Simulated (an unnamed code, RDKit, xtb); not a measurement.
# C5H7ClF2O: which of the isomers drawn lies lowest?, part 2 of 2

A sample of isomers of C5H7ClF2O is drawn. Aim: find which of them has the lowest free energy at 298.15 K, then its properties. The sample is small against all isomers, and the most stable one of this formula need not be in it.

xtb, the unnamed code and PySCF; isolated molecules. The steps go on from the part before.

## 7. Vibrations and thermal terms

The lowest few in one piece go on as finalists (c538a drops out). In this search the thermal terms come from GFN2-xTB at its own nearest minimum. The first, c268a:

Input file start.xyz:

```xyz
16
c268a
C      0.037635     1.948379     2.011249
C     -1.530475     3.089260     0.742095
C     -1.149328     1.814164    -0.021032
C      0.245768     1.514862     0.554053
C      0.709542     0.084821     0.367254
Cl     2.379941    -0.128170     1.027384
F     -0.621159     0.905211     2.689494
F      0.708548    -0.236479    -0.964000
O     -0.759318     3.072318     1.964662
H      0.960327     2.167415     2.585791
H     -2.609933     3.142729     0.991500
H     -1.258116     4.008809     0.179838
H     -1.145033     1.942278    -1.118909
H     -1.839958     0.983841     0.230871
H      1.004900     2.185330     0.097373
H      0.068923    -0.634035     0.916216
```

Run with:

```bash
$ xtb start.xyz --gfn 2 --ohess tight
```

The log of the run (excerpt; [...] marks lines left out):

```text
* xtb version 6.7.1
[...]
          :  # basis functions                  49          :
[...]
          :  # electrons                        54          :
[...]
          :  Hamiltonian                  GFN2-xTB          :
[...]
          :  net charge                          0          :
          :  unpaired electrons                  0          :
[...]
   *** convergence criteria satisfied after 12 iterations ***
[...]
   *** GEOMETRY OPTIMIZATION CONVERGED AFTER 12 ITERATIONS ***
[...]
   *** convergence criteria satisfied after 3 iterations ***
[...]
         ::                     SUMMARY                     ::
         :::::::::::::::::::::::::::::::::::::::::::::::::::::
         :: total energy             -32.371603143972 Eh    ::
         :: gradient norm              0.000198642960 Eh/a0 ::
         :: HOMO-LUMO gap              6.829696856680 eV    ::
         ::.................................................::
         :: SCC energy               -32.576649188376 Eh    ::
         :: -> isotropic ES            0.051444647370 Eh    ::
         :: -> anisotropic ES          0.000161544682 Eh    ::
         :: -> anisotropic XC         -0.006614801245 Eh    ::
         :: -> dispersion             -0.011804482676 Eh    ::
         :: repulsion energy           0.205046044405 Eh    ::
         :: add. restraining           0.000000000000 Eh    ::
         :: total charge               0.000000000000 e     ::
         :::::::::::::::::::::::::::::::::::::::::::::::::::::
[...]
        27        2.0000           -0.4404349             -11.9848 (HOMO)
        28                         -0.1894482              -5.1551 (LUMO)
[...]
molecular dipole:
                 x           y           z       tot (Debye)
 q only:       -0.627       0.715      -0.614
   full:       -0.495       0.606      -0.583       2.481
molecular quadrupole (traceless):
[...]
          | TOTAL ENERGY              -32.371603143973 Eh   |
          | TOTAL ENTHALPY            -32.245581178017 Eh   |
          | TOTAL FREE ENERGY         -32.290286034600 Eh   |
          | GRADIENT NORM               0.000198627825 Eh/α |
[...]
```

## 8. Thermal terms of the finalists

As xtb prints them, at 298.15 K, with its own treatment of low modes:

```tsv
label	SMILES	spin	lowest mode (cm⁻¹)	zero-point (kcal/mol)	G − E (kcal/mol)
c268a	F[C@@H]1OCC[C@@H]1[C@@H](F)Cl	singlet	54	73.0	51.0
c721b	C/C=C(/CCl)OC(F)F	singlet	33	70.9	47.8
c254b	C/C=C(\Cl)COC(F)F	singlet	26	71.0	47.9
c427b	C/C(Cl)=C\COC(F)F	singlet	36	71.1	48.0
```

## 9. Last filter: a higher level

Single points at CCSD(T)/def2-SVP + MP2/def2-TZVPP - MP2/def2-SVP on the refined geometries decide the order.

c268a, CCSD(T)/def2-SVP:

Input file input.yaml:

```yaml
crystal:
  periodic: [false, false, false]
  atoms:
    - {symbol: C, position_ang: [0.037635, 1.948379, 2.011249]}
    - {symbol: C, position_ang: [-1.530475, 3.089260, 0.742095]}
    - {symbol: C, position_ang: [-1.149328, 1.814164, -0.021032]}
    - {symbol: C, position_ang: [0.245768, 1.514862, 0.554053]}
    - {symbol: C, position_ang: [0.709542, 0.084821, 0.367254]}
    - {symbol: Cl, position_ang: [2.379941, -0.128170, 1.027384]}
    - {symbol: F, position_ang: [-0.621159, 0.905211, 2.689494]}
    - {symbol: F, position_ang: [0.708548, -0.236479, -0.964000]}
    - {symbol: O, position_ang: [-0.759318, 3.072318, 1.964662]}
    - {symbol: H, position_ang: [0.960327, 2.167415, 2.585791]}
    - {symbol: H, position_ang: [-2.609933, 3.142729, 0.991500]}
    - {symbol: H, position_ang: [-1.258116, 4.008809, 0.179838]}
    - {symbol: H, position_ang: [-1.145033, 1.942278, -1.118909]}
    - {symbol: H, position_ang: [-1.839958, 0.983841, 0.230871]}
    - {symbol: H, position_ang: [1.004900, 2.185330, 0.097373]}
    - {symbol: H, position_ang: [0.068923, -0.634035, 0.916216]}
basis:
  gaussian:
    orbitals: def2-SVP
total_charge: 0
correlation:
  method: ccsd_t
  frozen_orbitals: {Cl: 5, F: 1, O: 1, C: 1, H: 0}
```

Run with:

```bash
$ dft run input.yaml --threads 4 --pin off --max-ram 7830MiB --events-out events.jsonl --progress --plain --runs-dir runs
```

The log of the run (excerpt; [...] marks lines left out):

```text
Warning: RAYON_NUM_THREADS=4 ignored (pool sized by the plan → 4); use --threads N
Functional definition: HF
  name "HF"
[...]
1641 factors; integrals over basis functions are off by at most 1.6e-3 eV
[...]
mean field -25201.50074407 eV, -926.1380701539 hartree, gradient 1.5e-6 eV, S^2 0.000000; 0 other end points of the search recorded, 0 dependent functions left out
13 core orbitals not correlated: weight in the atoms' cores, before any rotation towards them, 1.000 or more for the frozen orbitals, at most 0.000 for the correlated occupied ones
reference -25201.50074407 eV, -926.1380701539 hartree; 27, 27 occupied and 125, 125 virtual orbitals, 1641 factors
second order -37.18190081 eV of doubles, -0.00000000 eV of singles
cycle   1  -37.91141148 eV  change   -7.3e-1 eV  update   1.3e-1
[...]
cycle   9  -38.97897242 eV  change   -1.6e-5 eV  update   2.4e-5
perturbative correction -1.08281053 eV, -0.0397925530 hartree
Total energy: -25241.56252702 eV, -927.6103135225 hartree
```

It took 1.8 min on 4 threads of Arm Neoverse V1, shared host; peak memory 2 GiB.

## 10. c268a at MP2/def2-TZVPP

Changes to input.yaml since step 9:

```diff
@@ -21,6 +21,5 @@
   gaussian:
-    orbitals: def2-SVP
-total_charge: 0
+    orbitals: def2-TZVPP
 correlation:
-  method: ccsd_t
+  method: mp2
   frozen_orbitals: {Cl: 5, F: 1, O: 1, C: 1, H: 0}
```

Run with:

```bash
$ dft run input.yaml --threads 4 --pin off --max-ram 7830MiB --events-out events.jsonl --progress --plain --runs-dir runs
```

The log of the run:

```text
Warning: RAYON_NUM_THREADS=4 ignored (pool sized by the plan → 4); use --threads N
[... 2 set-up lines as earlier in the session ...]
  exchange = exact_x
  correlation = 0
2387 factors; integrals over basis functions are off by at most 9.5e-4 eV
mean field evaluation 1: about -25215.2353 eV, gradient 4.6e1 eV
mean field evaluation 2: about -25215.7088 eV, gradient 4.7e1 eV
mean field evaluation 4: about -25220.7711 eV, gradient 5.8e0 eV
mean field evaluation 8: about -25220.8752 eV, gradient 4.0e-1 eV
mean field evaluation 16: about -25220.8759 eV, gradient 1.5e-6 eV
mean field -25220.87592881 eV, -926.8500950601 hartree, gradient 1.5e-6 eV, S^2 0.000000; 0 other end points of the search recorded, 0 dependent functions left out
13 core orbitals not correlated: weight in the atoms' cores, before any rotation towards them, 1.000 or more for the frozen orbitals, at most 0.000 for the correlated occupied ones
reference -25220.87592881 eV, -926.8500950601 hartree; 27, 27 occupied and 348, 348 virtual orbitals, 2387 factors
second order -47.67875188 eV of doubles, -0.00000000 eV of singles
Total energy: -25268.55468070 eV, -928.6022568741 hartree
```

Wall time 22 s (4 threads of Arm Neoverse V1, shared host); peak memory 1.8 GiB.

## 11. c721b at CCSD(T)/def2-SVP

Input file input.yaml:

```yaml
crystal:
  periodic: [false, false, false]
  atoms:
    - {symbol: C, position_ang: [-1.300513, 2.500610, 0.582896]}
    - {symbol: C, position_ang: [-0.996889, 2.336210, -0.870210]}
    - {symbol: C, position_ang: [-0.144275, 1.426149, -1.396437]}
    - {symbol: C, position_ang: [0.139040, 1.327940, -2.859965]}
    - {symbol: C, position_ang: [0.852026, -0.692798, -0.847442]}
    - {symbol: Cl, position_ang: [-0.728705, -0.074697, -3.661266]}
    - {symbol: F, position_ang: [1.187824, -1.305405, 0.304289]}
    - {symbol: F, position_ang: [1.937684, -0.753536, -1.680447]}
    - {symbol: O, position_ang: [0.573491, 0.619389, -0.522642]}
    - {symbol: H, position_ang: [-2.394273, 2.436846, 0.767149]}
    - {symbol: H, position_ang: [-0.791904, 1.730703, 1.192035]}
    - {symbol: H, position_ang: [-0.982116, 3.500792, 0.948793]}
    - {symbol: H, position_ang: [-1.488111, 3.015651, -1.585463]}
    - {symbol: H, position_ang: [-0.212318, 2.236717, -3.378525]}
    - {symbol: H, position_ang: [1.214773, 1.168017, -3.058245]}
    - {symbol: H, position_ang: [0.002698, -1.215066, -1.341404]}
basis:
  gaussian:
    orbitals: def2-SVP
correlation:
  method: ccsd_t
  frozen_orbitals: {Cl: 5, F: 1, O: 1, C: 1, H: 0}
```

Run with:

```bash
$ dft run input.yaml --threads 4 --pin off --max-ram 7830MiB --events-out events.jsonl --progress --plain --runs-dir runs
```

The log of the run (excerpt; [...] marks lines left out):

```text
Warning: RAYON_NUM_THREADS=4 ignored (pool sized by the plan → 4); use --threads N
[... 2 set-up lines as earlier in the session ...]
[...]
1648 factors; integrals over basis functions are off by at most 1.2e-3 eV
[...]
mean field -25201.12446108 eV, -926.1242420090 hartree, gradient 1.7e-6 eV, S^2 0.000000; 0 other end points of the search recorded, 0 dependent functions left out; unrestricted orbitals would lower it
13 core orbitals not correlated: weight in the atoms' cores, before any rotation towards them, 1.000 or more for the frozen orbitals, at most 0.000 for the correlated occupied ones
reference -25201.12446108 eV, -926.1242420090 hartree; 27, 27 occupied and 125, 125 virtual orbitals, 1648 factors
second order -37.06264098 eV of doubles, -0.00000000 eV of singles
cycle   1  -37.77603660 eV  change   -7.1e-1 eV  update   1.3e-1
[...]
cycle   9  -38.87444852 eV  change   -2.5e-5 eV  update   4.3e-5
perturbative correction -1.10839812 eV, -0.0407328796 hartree
Total energy: -25241.10730772 eV, -927.5935845215 hartree
```

Wall time 1.8 min (4 threads of Arm Neoverse V1, shared host); peak memory 2 GiB.

For c721b, c254b, c427b the log finds that unrestricted Hartree-Fock orbitals lie lower, a sign to watch the closed-shell reference there.

## 12. The ranking

Energies in kcal/mol from c268a; G adds the thermal terms to the CCSD(T)/def2-SVP + MP2/def2-TZVPP - MP2/def2-SVP energy. The columns left of the relaxed level are at the tight-binding geometries.

```tsv
label	SMILES	spin	GFN2-xTB	HF/STO-3G	r2SCAN-D4/def2-SVP	PBE-D3(BJ)/def2-SVP	HF/def2-SVP	MP2/def2-SVP	CCSD(T)/def2-SVP + MP2/def2-TZVPP - MP2/def2-SVP	G	share at equilibrium	T1
c268a	F[C@@H]1OCC[C@@H]1[C@@H](F)Cl	singlet	0.0	0.0	0.0	0.0	0.0	0.0	0.0	0.0	100.0 %	0.011
c254b	C/C=C(\Cl)COC(F)F	singlet	18.0	39.2	11.1	10.4	8.4	10.4	10.3	7.1	< 0.1 %	0.011
c427b	C/C(Cl)=C\COC(F)F	singlet	17.2	40.3	12.2	11.2	10.2	11.5	11.1	8.0	< 0.1 %	0.011
c721b	C/C=C(/CCl)OC(F)F	singlet	18.0	37.0	11.8	9.8	8.7	11.4	11.4	8.2	< 0.1 %	0.011
```

Lowest found: c268a, `F[C@@H]1OCC[C@@H]1[C@@H](F)Cl`, a singlet. Bond lengths: C2–C3 1.534 Å, C1–C4 1.534 Å, C3–C4 1.538 Å, C4–C5 1.515 Å, C5–Cl6 1.809 Å, C1–F7 1.408 Å, C5–F8 1.369 Å, C1–O9 1.379 Å, C2–O9 1.446 Å, C1–H10 1.109 Å, C2–H11 1.109 Å, C2–H12 1.112 Å, C3–H13 1.105 Å, C3–H14 1.109 Å, C4–H15 1.111 Å, C5–H16 1.108 Å. Some angles: C2–C3–C4 101.6°, C3–C2–O9 106.2°, C1–C4–C3 100.2°, C1–C4–C5 115.2°, C3–C4–C5 114.5°, C4–C1–F7 108.2°, C4–C1–O9 106.1°, F7–C1–O9 110.5°, C4–C5–Cl6 110.4°, C4–C5–F8 109.9°.

```xyz
16

C     0.0376    1.9484    2.0112
C    -1.5305    3.0893    0.7421
C    -1.1493    1.8142   -0.0210
C     0.2458    1.5149    0.5541
C     0.7095    0.0848    0.3673
Cl    2.3799   -0.1282    1.0274
F    -0.6212    0.9052    2.6895
F     0.7085   -0.2365   -0.9640
O    -0.7593    3.0723    1.9647
H     0.9603    2.1674    2.5858
H    -2.6099    3.1427    0.9915
H    -1.2581    4.0088    0.1798
H    -1.1450    1.9423   -1.1189
H    -1.8400    0.9838    0.2309
H     1.0049    2.1853    0.0974
H     0.0689   -0.6340    0.9162
```

## 13. Outcome

This closing draws on all 2 parts.

| quantity | value |
| --- | --- |
| lowest structure found | F[C@@H]1OCC[C@@H]1[C@@H](F)Cl, singlet |
| next finalist | C/C=C(\Cl)COC(F)F, singlet, 7.1 kcal/mol higher in G |
| share at equilibrium, among the finalists | 100.0 % |
| funnel | 53 starts, 48 minima at GFN2-xTB, 18 screening runs, 5 relaxed, 4 ranked |

In words: The lowest structure found is `F[C@@H]1OCC[C@@H]1[C@@H](F)Cl`. Among the finalists first place is clear (7.1 kcal/mol); structures outside the list aren't covered. GFN2-xTB, HF/STO-3G, r2SCAN-D4/def2-SVP, PBE-D3(BJ)/def2-SVP, HF/def2-SVP and MP2/def2-SVP already put its bonding pattern lowest among the structures in one piece. 24 minima inside the window were never screened. The search is not exhaustive (a finite list of starts, one conformer a finalist), so a lower isomer can't be ruled out. Only 14 drawn patterns were tried, so whole families of isomers are missing, and the result ranks this sample alone.
